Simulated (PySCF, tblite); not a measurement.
# C3H4FSe radical: geometry, infrared bands and EPR parameters

What infrared bands and EPR parameters should C3H4FSe radical (`F[C]1C[Se]C1`) show?

The runs use tblite 0.8.0 and PySCF 2.14.0, with density-fitted response routines of our own; the level of theory stands in each step. All values are computed, except where a source is named. Atoms are numbered from 0 throughout.

## 1. The molecule as given

9 atoms, charge 0, multiplicity 2; geometry from: force field or distance geometry start.

Bonds of the start (Å): F0–C1 1.37, C1–C2 1.53, C2–Se3 1.97, Se3–C4 1.94, C4–C1 1.52, C2–H5 1.11, C2–H6 1.09, C4–H7 1.09, C4–H8 1.12.

## 2. Geometry optimisation with GFN2-xTB

The job: settings as JSON, then the geometry in Å.

```
{"job": {"kind": "relax", "xc": "GFN2-xTB", "basis": "xTB"}, "charge": 0, "multiplicity": 2}
F      0.013800     1.909100     0.292100
C      0.052300     0.604800     0.707700
C      1.055900    -0.154700    -0.162400
Se    -0.254400    -0.000900    -1.625500
C     -1.033700    -0.278100     0.127700
H      1.193700    -1.198000     0.200600
H      1.994000     0.366400    -0.370200
H     -2.054000     0.082300     0.281600
H     -0.954000    -1.324900     0.523300
```

The run is started by

```sh
$ OMP_NUM_THREADS=1 python probes_run.py task.json out
```

One launch serves the whole session: the jobs run in the order shown.

**Question.** This job is followed by: GFN2-xTB harmonic vibrations, gas phase; UKS B3LYP, def2-TZVP-core on Se, pcH-1 on C F H, non-relativistic, mean-field spin-orbit, GIAO. What will the session give for the following? strongest single infrared mode (GFN2-xTB); zero-point energy (GFN2-xTB); g(iso) (B3LYP); ⟨S²⟩; largest a(iso) (averaged by class); potential on the surface of density 0.002 e/bohr³, 1st and 99th percentile.

The runs gave:

```
                                                                  quantity                  value
                                 strongest single infrared mode (GFN2-xTB)  1250 cm⁻¹, 141 km/mol
                                              zero-point energy (GFN2-xTB)          36.8 kcal/mol
                                                            g(iso) (B3LYP)                2.00014
                                                                      ⟨S²⟩     0.754 (exact 0.75)
                                        largest a(iso) (averaged by class)   13C on C1, 222.9 MHz
potential on the surface of density 0.002 e/bohr³, 1st and 99th percentile     -0.75 V and 0.96 V
```

**Reading.** The optimisation took 44 steps and gained 0.848 eV; among the close pairs (by a distance rule), Se3–C4 changed most, from 1.939 to 1.996 Å. All 21 modes are real, so the xTB geometry is a minimum. The strongest single mode, at 1250 cm⁻¹, moves mainly C1. Unscaled tight-binding wavenumbers are off by several per cent, some by more. Its intensities can rank the bands wrongly. Most of the unpaired spin sits on C1 (0.86 e). The isotropic g lies 2.2 ppt below the free-electron value. The hyperfine terms hold no scalar relativity, which the heavier nuclei need. The conformer search found further structures of the same energy, which may be mirror or relabelled copies of this one.

Wall times with 9 atoms in the input: PySCF, 75 s, on one thread of Arm Neoverse V1. Each time covers all that its run computed. The hosts were shared with other jobs, which can slow a run.
